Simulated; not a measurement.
# Si4B: what a guessed cell relaxes into, part 2 of 2

Aim: relax a trial structure of Si4B and see where it ends.

DFT PBE, scalar-relativistic, plane waves, PAW. Earlier steps stand in the parts before.

**4. Final relaxation**

The end of the coarse run is made exact in the group found at a tolerance of 0.06 Å and reduced to its primitive cell.

The input, input.yaml:

```yaml
crystal:
  lattice:
    - [4.1545200681, 0.0, 0.0]
    - [0.0, 4.1545200681, 0.0]
    - [0.0, 0.0, 4.1545200681]
  atoms:
    - { symbol: Si, position: [0.5, 0.0, 0.0] }
    - { symbol: Si, position: [0.0, 0.5, 0.0] }
    - { symbol: Si, position: [0.0, 0.0, 0.5] }
    - { symbol: Si, position: [0.5, 0.5, 0.5] }
    - { symbol: B, position: [0.0, 0.0, 0.0] }
basis:
  ecutwfc: 420
kpoints:
  mp_grid: { grid: [10, 10, 10] }
hamiltonian:
  xc: pbe
scf:
  occupations: { method: gaussian, width: 0.1 }
output:
  forces: true
  stress: true
  eigenvalues: true
  write_density: true
  write_potential: true
  elf: true
  volumetric_format: npy
relax:
  adjacent_minimum: "off"
  f_tol: 0.01
  max_steps: 80
  cell: { stress_tol: 0.05 }
```

Launch:

```bash
$ dft run input.yaml --threads 1 --pin off --max-ram 2560MiB --backend cpu --events-out ev --progress --plain --runs-dir out
```

The program printed:

```text
Warning: RAYON_NUM_THREADS=1 ignored (pool sized by the plan → 1); use --threads N
Engine: dft, x86_64-unknown-linux-gnu
Pseudopotentials: kind: paw
Pseudopotential: Si, paw, valence charge 4, recommended cutoff 420 eV (normal), Si.paw
Pseudopotential: B, paw, valence charge 3, recommended cutoff 420 eV (normal), B.paw
Functional definition: PBE
  parameter kappa = 0.804
  parameter beta = 0.06672455060314922
  exchange = pbe_x(kappa = kappa, mu = beta*pi^2/3)
  correlation = pbe_c(beta = beta)
Crystal: 5 atoms, lattice volume = 71.707 Å³
Basis set: ecut = 420 eV, 1365 PW (Γ), exchange–correlation on 60×60×60 points (8 copies of the dense FFT grid, shifted against one another)
Bands: 15, of which v1, the nominal top of the filled ones, is band 10 counted from 1 (9 counted from 0)
Symmetry: 48 space group operations
Space group: Pm-3m (ITA 221), of the structure as read, at distance tolerance 4.2e-5 Å
k-points: 56 of 1000
Non-local potential: Si, projectors of the file, l = 0: 2, l = 1: 2, l = 2: 2
Non-local potential: B, projectors of the file, l = 0: 2, l = 1: 2, l = 2: 1
PAW form: soft (Blöchl's): semilocal exchange-correlation on the pseudo side does not see the compensation charge
PAW one-centre angular grid: Si, 110 points (default); XC on 64 Gauss nodes
PAW one-centre angular grid: B, 110 points (default); XC on 64 Gauss nodes
Initial density: superposition of atomic densities (neutral atoms: chi_scale 0, normalization atom), corrected by the library's trained network
Initial wavefunctions: pseudopotential atomic-orbital guess
Functional: x = pbe(κ = 0.804, μ = 0.2195149727645171), c = pbe(β = 0.06672455060314922)
SCF iter   1: F=—  HF=-2695.429722 eV  |F-HF|=—  |Δ(HF+E_count)|=         —  Δρ=3.74e-3  dr2=1.33e-2  ethr=1.77e-3  ⟨swp⟩=6.1  Hψ=5307  notcnv=0
preconditioner: auto → Kerker (q_TF=auto, 2.187 Å⁻¹)  [metal: Δε(μ)=0.049 eV  Ē_g=8.052 eV  σ=0.100 eV  W_gap=0.27  n_scr=18 (ndim 8)  ℏωp=19.1 eV  f_vac=0.000  D(μ)=2.28/eV (n_scr^D=18)]
SCF iter   2: F=—  HF=-2695.427400 eV  |F-HF|=—  |Δ(HF+E_count)|=   2.32e-3  Δρ=1.81e-3  dr2=3.01e-3  ethr=7.01e-5  ⟨swp⟩=1.3  Hψ=1470  notcnv=0
SCF iter   3: F=—  HF=-2695.426913 eV  |F-HF|=—  |Δ(HF+E_count)|=   4.87e-4  Δρ=3.11e-4  dr2=4.80e-5  ethr=1.58e-5  ⟨swp⟩=2.9  Hψ=1351  notcnv=0
SCF iter   4: F=—  HF=-2695.426899 eV  |F-HF|=—  |Δ(HF+E_count)|=   1.41e-5  Δρ=7.29e-5  dr2=3.90e-6  ethr=2.53e-7  ⟨swp⟩=2.2  Hψ=1340  notcnv=0
SCF iter   5: F=—  HF=-2695.426898 eV  |F-HF|=—  |Δ(HF+E_count)|=   4.50e-7  Δρ=1.24e-5  dr2=1.45e-7  ethr=2.05e-8  ⟨swp⟩=1.9  Hψ=1149  notcnv=0
SCF iter   6: F=-2695.426898 eV  HF=-2695.426898 eV  |F-HF|=7.54e-10  |Δ(HF+E_count)|=   1.95e-8  Δρ=2.08e-6  dr2=3.00e-9  ethr=5.26e-10  ⟨swp⟩=10.4  Hψ=5765  notcnv=0
SCF 1 converged in 6 iterations: F = -2695.426898 eV  dr2 = 3.00e-9
relax step   1: F+E_penalty+E_count = -2695.42689818 eV  Δ(F+E_penalty+E_count) = +0.000e0 eV  max|allowed force component| = 1.387e-30 eV/Å  Δτ_max = 0.0000 Å  P = -1.921 GPa  Ω = 71.707 Å³  (6 SCF iters, dr2 threshold 1.00e-7 eV, accepted)
Crystal: 5 atoms, lattice volume = 70.720 Å³
Basis set: ecut = 420 eV, 1357 PW (Γ), exchange–correlation on 60×60×60 points (8 copies of the dense FFT grid, shifted against one another)
Initial density: handed on by an earlier stage of this run
Initial wavefunctions: those handed on with the density
iter 1 solved again at ethr=2.40e-5 eV; its pass at ethr=3.10e-3 eV (dr2=4.57e-3 eV) is discarded
SCF iter   1: F=—  HF=-2695.436406 eV  |F-HF|=—  |Δ(HF+E_count)|=         —  Δρ=1.65e-3  dr2=4.58e-3  ethr=2.40e-5  ⟨swp⟩=1.0  Hψ=5006  notcnv=0
preconditioner: auto → Kerker (q_TF=auto, 2.192 Å⁻¹)  [metal: Δε(μ)=0.045 eV  Ē_g=8.132 eV  σ=0.100 eV  W_gap=0.25  n_scr=18 (ndim 8)  ℏωp=19.2 eV  f_vac=0.000  D(μ)=2.14/eV (n_scr^D=18)]
SCF iter   2: F=—  HF=-2695.435306 eV  |F-HF|=—  |Δ(HF+E_count)|=   1.10e-3  Δρ=6.05e-4  dr2=6.54e-4  ethr=2.40e-5  ⟨swp⟩=1.9  Hψ=1142  notcnv=0
SCF iter   3: F=—  HF=-2695.435123 eV  |F-HF|=—  |Δ(HF+E_count)|=   1.83e-4  Δρ=1.02e-4  dr2=6.87e-6  ethr=3.44e-6  ⟨swp⟩=2.3  Hψ=1257  notcnv=0
SCF iter   4: F=—  HF=-2695.435113 eV  |F-HF|=—  |Δ(HF+E_count)|=   9.80e-6  Δρ=1.21e-5  dr2=1.18e-7  ethr=2.63e-9  ⟨swp⟩=10.8  Hψ=6711  notcnv=0
SCF iter   5: F=-2695.435113 eV  HF=-2695.435113 eV  |F-HF|=8.16e-10  |Δ(HF+E_count)|=   1.77e-8  Δρ=2.77e-6  dr2=5.79e-9  ethr=6.21e-10  ⟨swp⟩=6.0  Hψ=4759  notcnv=0
SCF 2 converged in 5 iterations: F = -2695.435113 eV  dr2 = 5.79e-9
relax step   2: F+E_penalty+E_count = -2695.43511329 eV  Δ(F+E_penalty+E_count) = -8.215e-3 eV  max|allowed force component| = 5.249e-32 eV/Å  Δτ_max = 0.0000 Å  P = -0.626 GPa  Ω = 70.720 Å³  energy of the carried Pulay correction = +3.174e-4 eV  (5 SCF iters, dr2 threshold 5.00e-7 eV, accepted)
Crystal: 5 atoms, lattice volume = 70.253 Å³
iter 1 solved again at ethr=5.62e-6 eV; its pass at ethr=3.10e-3 eV (dr2=1.07e-3 eV) is discarded
SCF iter   1: F=—  HF=-2695.436464 eV  |F-HF|=—  |Δ(HF+E_count)|=         —  Δρ=8.05e-4  dr2=1.08e-3  ethr=5.62e-6  ⟨swp⟩=1.0  Hψ=4920  notcnv=0
preconditioner: auto → Kerker (q_TF=auto, 2.194 Å⁻¹)  [metal: Δε(μ)=0.030 eV  Ē_g=8.165 eV  σ=0.100 eV  W_gap=0.17  n_scr=18 (ndim 8)  ℏωp=19.3 eV  f_vac=0.000  D(μ)=2.05/eV (n_scr^D=18)]
SCF iter   2: F=—  HF=-2695.436205 eV  |F-HF|=—  |Δ(HF+E_count)|=   2.58e-4  Δρ=2.95e-4  dr2=1.56e-4  ethr=5.62e-6  ⟨swp⟩=1.9  Hψ=1137  notcnv=0
SCF iter   3: F=—  HF=-2695.436149 eV  |F-HF|=—  |Δ(HF+E_count)|=   5.61e-5  Δρ=4.96e-5  dr2=1.62e-6  ethr=8.20e-7  ⟨swp⟩=2.4  Hψ=1279  notcnv=0
SCF iter   4: F=-2695.436149 eV  HF=-2695.436149 eV  |F-HF|=9.16e-9  |Δ(HF+E_count)|=   4.45e-7  Δρ=5.92e-6  dr2=2.92e-8  ethr=2.63e-9  ⟨swp⟩=9.9  Hψ=6222  notcnv=0
SCF 3 converged in 4 iterations: F = -2695.436149 eV  dr2 = 2.92e-8
relax step   3: F+E_penalty+E_count = -2695.43614876 eV  Δ(F+E_penalty+E_count) = -1.035e-3 eV  max|allowed force component| = 6.672e-31 eV/Å  Δτ_max = 0.0000 Å  P = +0.024 GPa  Ω = 70.253 Å³  energy of the carried Pulay correction = +4.692e-4 eV  (4 SCF iters, dr2 threshold 5.00e-7 eV, accepted)
Initial wavefunctions: pseudopotential atomic-orbital guess (no wavefunctions were taken with the density)
iter 1 solved again at ethr=1.48e-7 eV; its pass at ethr=3.10e-3 eV (dr2=2.81e-5 eV) is discarded
SCF iter   1: F=—  HF=-2695.435734 eV  |F-HF|=—  |Δ(HF+E_count)|=         —  Δρ=2.26e-5  dr2=5.89e-8  ethr=1.48e-7  ⟨swp⟩=2.9  Hψ=7518  notcnv=0
preconditioner: auto → Kerker (q_TF=auto, 2.194 Å⁻¹)  [metal: Δε(μ)=0.023 eV  Ē_g=8.162 eV  σ=0.100 eV  W_gap=0.13  n_scr=18 (ndim 8)  ℏωp=19.3 eV  f_vac=0.000  D(μ)=2.04/eV (n_scr^D=18)]
SCF iter   2: F=—  HF=-2695.435719 eV  |F-HF|=—  |Δ(HF+E_count)|=   1.53e-5  Δρ=1.19e-5  dr2=2.05e-8  ethr=3.10e-10  ⟨swp⟩=2.0  Hψ=1392  notcnv=0
SCF iter   3: F=—  HF=-2695.435719 eV  |F-HF|=—  |Δ(HF+E_count)|=   6.35e-8  Δρ=1.26e-6  dr2=8.75e-10  ethr=1.08e-10  ⟨swp⟩=2.6  Hψ=1383  notcnv=0
SCF iter   4: F=—  HF=-2695.435719 eV  |F-HF|=—  |Δ(HF+E_count)|=  4.09e-11  Δρ=6.19e-7  dr2=1.41e-10  ethr=4.60e-12  ⟨swp⟩=1.0  Hψ=843  notcnv=0
SCF iter   5: F=-2695.435719 eV  HF=-2695.435719 eV  |F-HF|=9.09e-13  |Δ(HF+E_count)|=  7.69e-11  Δρ=5.64e-8  dr2=1.69e-12  ethr=1.00e-12  ⟨swp⟩=6.0  Hψ=3543  notcnv=0
SCF 4 converged in 5 iterations: F = -2695.435719 eV  dr2 = 1.69e-12
relax step   4: F+E_penalty+E_count = -2695.43571889 eV  Δ(F+E_penalty+E_count) = +4.299e-4 eV  max|allowed force component| = 5.916e-31 eV/Å  Δτ_max = 0.0000 Å  P = +0.015 GPa  Ω = 70.253 Å³  stress off target by 1.55e-2 GPa  SCF on the basis re-selected at this cell (its energy is not comparable with the rows above)  (5 SCF iters)
basis re-selected at this cell: Δ(F+E_penalty+E_count) = +4.299e-4 eV, ΔP = -0.008 GPa vs the last step (what re-selecting the basis moved, of the pressure what is left beyond the Pulay correction that the steps carried, after the strain that the cell walked since its last selection, with what the two solves' SCF thresholds leave and, on support functions, any second-order correction that the steps lacked; it is no measure of the basis error at this ecutwfc). This SCF's stress stands 1.55e-2 GPa from its target on what of the cell is left free (relax.cell.stress_tol is 5.00e-2 GPa) and its largest allowed force component is 5.92e-31 eV/Å (relax.f_tol is 1.00e-2 eV/Å): within both
SCF converged after 5 iterations
Free energy (F): -2695.435719 eV
Harris-Foulkes:  -2695.435719 eV  (|F-HF|=9.09e-13)
Internal energy: -2695.425518 eV  (E = F + TS)
E sigma→0 (E₀):  -2695.430619 eV
Entropy (-TS):   -0.010201 eV (-2.040 meV/atom)
Fermi energy:    9.565126 eV
--- Per-component energies (eV) ---
  E_band       = 73.136876
  E_kinetic    = 209.575576
  E_local      = -57.264405  (includes V_loc(G=0)·N_el)
  E_nonlocal   = 113.914580
  E_hartree    = 22.133697
  E_xc         = -254.527846
  E_vxc        = -227.214076  (∫ρ·V_xc dr)
  E_paw        = -2127.060935  (= ΣΔE_a)
  E_vpaw       = -10.142212  (= ΣTr[D̂ρ^β])
  E_aug_tail   = 0.000025  (compensation charges beyond the density's cutoff)
  E_ewald      = -602.196209
  E_smearing   = -0.010201  (= −TS)
  E_closure    = 0.000000  (closes the sum)
  Σ components = -2695.435719   (vs F -2695.435719, Δ=0.00e0)
--- Forces (eV/Å), atoms counted from 1 ---
  atom   1  Si    -0.00000000     0.00000000     0.00000000
  atom   2  Si    -0.00000000    -0.00000000    -0.00000000
  atom   3  Si    -0.00000000     0.00000000    -0.00000000
  atom   4  Si    -0.00000000    -0.00000000     0.00000000
  atom   5  B      0.00000000     0.00000000     0.00000000
  max |Σ_I F_I| component: 1.87e-30 eV/Å
--- Stress (GPa, compression-positive) ---
        0.015462       0.000000      -0.000000
        0.000000       0.015462      -0.000000
       -0.000000      -0.000000       0.015462
  P = ⅓ Tr σ = 0.0155 GPa (0.155 kbar)
--- Band table (eV; the first three rows and the last of 56) ---
  k-point 0: bands = ["-4.7454", "2.7662", "3.0430", "3.0430", "3.0430", "4.5063", "4.5063", "9.4207", "9.4207", "9.4207", "11.7958", "11.9615", "11.9615", "11.9615", "13.4825"]
  k-point 1: bands = ["-4.6699", "1.8326", "3.1027", "3.1027", "3.2843", "4.5695", "5.3852", "8.9680", "9.1952", "9.1952", "11.4075", "11.5416", "11.5416", "12.2166", "13.5627"]
  k-point 2: bands = ["-4.4471", "0.6157", "3.2739", "3.2739", "3.5296", "4.7511", "6.7495", "8.3028", "8.5494", "8.5494", "10.4031", "11.2950", "11.2950", "12.9215", "13.8013"]
  k-point 55: bands = ["-0.9835", "0.6276", "0.6276", "0.6276", "2.5412", "3.5681", "3.5681", "3.5681", "13.0873", "13.0873", "13.0873", "14.6769", "14.6769", "16.2272", "16.2272"]
--- Relaxed structure (3 steps of the walk, 3 accepted, 1 SCFs on fresh bases) ---
  F+E_penalty+E_count = -2695.43571889 eV   max|allowed force component| = 5.916e-31 eV/Å   (the final SCF, on the basis selected at the relaxed cell)
  cell:  # Å, volume = 70.2528 Å³
    - [4.126239836359164, -1.2839532962581572e-34, -2.5679065925163143e-34]
    - [-1.2839532962581572e-34, 4.126239836359164, -4.81482486096809e-35]
    - [-1.925929944387236e-34, -1.6049416203226965e-35, 4.126239836359164]
  atoms:
    - { symbol: Si, position: [0.49999999999999994, -8.676933276118941e-37, -7.243352995708552e-38] }
    - { symbol: Si, position: [-3.863121597707263e-37, 0.49999999999999994, -7.243352995722651e-38] }
    - { symbol: Si, position: [-1.3520925592010796e-36, 1.7882027708182915e-36, 0.49999999999999994] }
    - { symbol: Si, position: [0.49999999999999994, 0.49999999999999994, 0.49999999999999994] }
    - { symbol: B, position: [5.794682396592084e-37, -3.0180637482162394e-37, 2.897341198288781e-37] }
```

Wall time 20 s (1 thread of Intel Xeon at 2.70GHz, shared host); peak memory 0.39 GiB.

Relaxation path:

| step | E - E(step 1) (eV/cell) | largest force component (eV/Å) | pressure (GPa) | volume (Å³) |
| --- | --- | --- | --- | --- |
| 1 | 0.0000 | 0.0000 | -1.92 | 71.71 |
| 2 | -0.0082 | 0.0000 | -0.63 | 70.72 |
| 3 | -0.0093 | 0.0000 | 0.02 | 70.25 |
| 4 | -0.0088 | 0.0000 | 0.02 | 70.25 |

Step 1 is the start. Step 4 repeats the geometry before it on a plane-wave basis chosen anew for that cell, so its energy need not be comparable with the rows above.

|  | before | after | change |
| --- | --- | --- | --- |
| a (Å) | 4.155 | 4.126 | -0.7 % |
| b (Å) | 4.155 | 4.126 | -0.7 % |
| c (Å) | 4.155 | 4.126 | -0.7 % |
| volume (Å³/atom) | 14.34 | 14.05 | -2.0 % |
| shortest distance (Å) | 2.077 | 2.063 | -0.7 % |
| space group (0.01 Å) | Pm-3m | Pm-3m | same |

The run keeps the 48 symmetry operations of the start, so it could not have lowered the symmetry.

Density in a lattice plane of the grid's cell (edges 4.13 and 4.13 Å, at 0.000 of the third edge), which holds Si and B.

Values in e/Å³, 12 rows by 12 columns:
```
0.64 0.71 0.60 0.50 0.47 0.28 0.17 0.28 0.47 0.50 0.60 0.71
0.70 0.60 0.44 0.35 0.35 0.34 0.33 0.34 0.35 0.35 0.44 0.60
0.59 0.50 0.35 0.25 0.23 0.25 0.26 0.25 0.23 0.25 0.35 0.50
0.50 0.47 0.35 0.23 0.17 0.15 0.15 0.15 0.17 0.23 0.35 0.47
0.19 0.28 0.34 0.25 0.15 0.12 0.11 0.12 0.15 0.25 0.34 0.28
0.05 0.17 0.33 0.26 0.15 0.11 0.10 0.11 0.15 0.26 0.33 0.17
0.19 0.28 0.34 0.25 0.15 0.12 0.11 0.12 0.15 0.25 0.34 0.28
0.50 0.47 0.35 0.23 0.17 0.15 0.15 0.15 0.17 0.23 0.35 0.47
0.59 0.50 0.35 0.25 0.23 0.25 0.26 0.25 0.23 0.25 0.35 0.50
0.70 0.60 0.44 0.35 0.35 0.34 0.33 0.34 0.35 0.35 0.44 0.60
0.64 0.71 0.60 0.50 0.47 0.28 0.17 0.28 0.47 0.50 0.60 0.71
0.25 0.64 0.70 0.59 0.50 0.19 0.05 0.19 0.50 0.59 0.70 0.64
```
Columns run along the first of these edges and rows up along the second, over one cell in 12 and 12 even steps from the bottom left corner. Atoms in the plane (fractional): Si at (0.50, 1.00), Si at (1.00, 0.50), B at (0.00, 0.00).

ELF in the same plane.

Ten even steps from '0' (0.01) to '9' (0.84):
```
002689998645554689998620
335788888654445688888753
777777777766666777777777
998766556777777765566789
999865444566766544456899
999875433445554433457899
777776533333333333567777
555677643222222234677655
654567653221112235676545
864567753221112235776546
654567653221112235676545
555677643222222234677655
777776533333333333567777
999875433445554433457899
999865444566766544456899
998766556777777765566789
777777777766666777777777
335788888654445688888753
002689998645554689998620
002589998656865689998520
```
Columns run along the first of these edges and rows up along the second, over one cell in 24 and 20 even steps from the bottom left corner. Atoms in the plane (fractional): Si at (0.50, 1.00), Si at (1.00, 0.50), B at (0.00, 0.00).

Both are smooth fields of the valence electrons: close to the nuclei they are not physical.

Maxima of ELF outside the ion cores: 0.85 on the Si–B line, 0.9 Å from Si; 0.74 in the shell around Si, 1.0 Å from Si.

**5. Outcome**

This closing draws on all 2 parts. Changes of volume or cell count from the first structure of part 1.

| quantity | value |
| --- | --- |
| symmetry at the end (tolerance 0.05 Å) | space group Pm-3m (No. 221) |
| conventional cell | a = 4.126 Å, b = 4.126 Å, c = 4.126 Å, α = 90.00°, β = 90.00°, γ = 90.00° |
| volume | 14.05 Å³/atom |
| energy over the elements | +0.74 eV/atom |
| gap on the mesh | none (metal) |

What this shows: The space group Pm-3m (No. 221) is kept, and the volume per atom shrinks by 1.2 % from the first guess. The formation energy is positive, so the separate elements lie lower. No finished test with a distortion of lower symmetry is shown, so the end may be a saddle point.
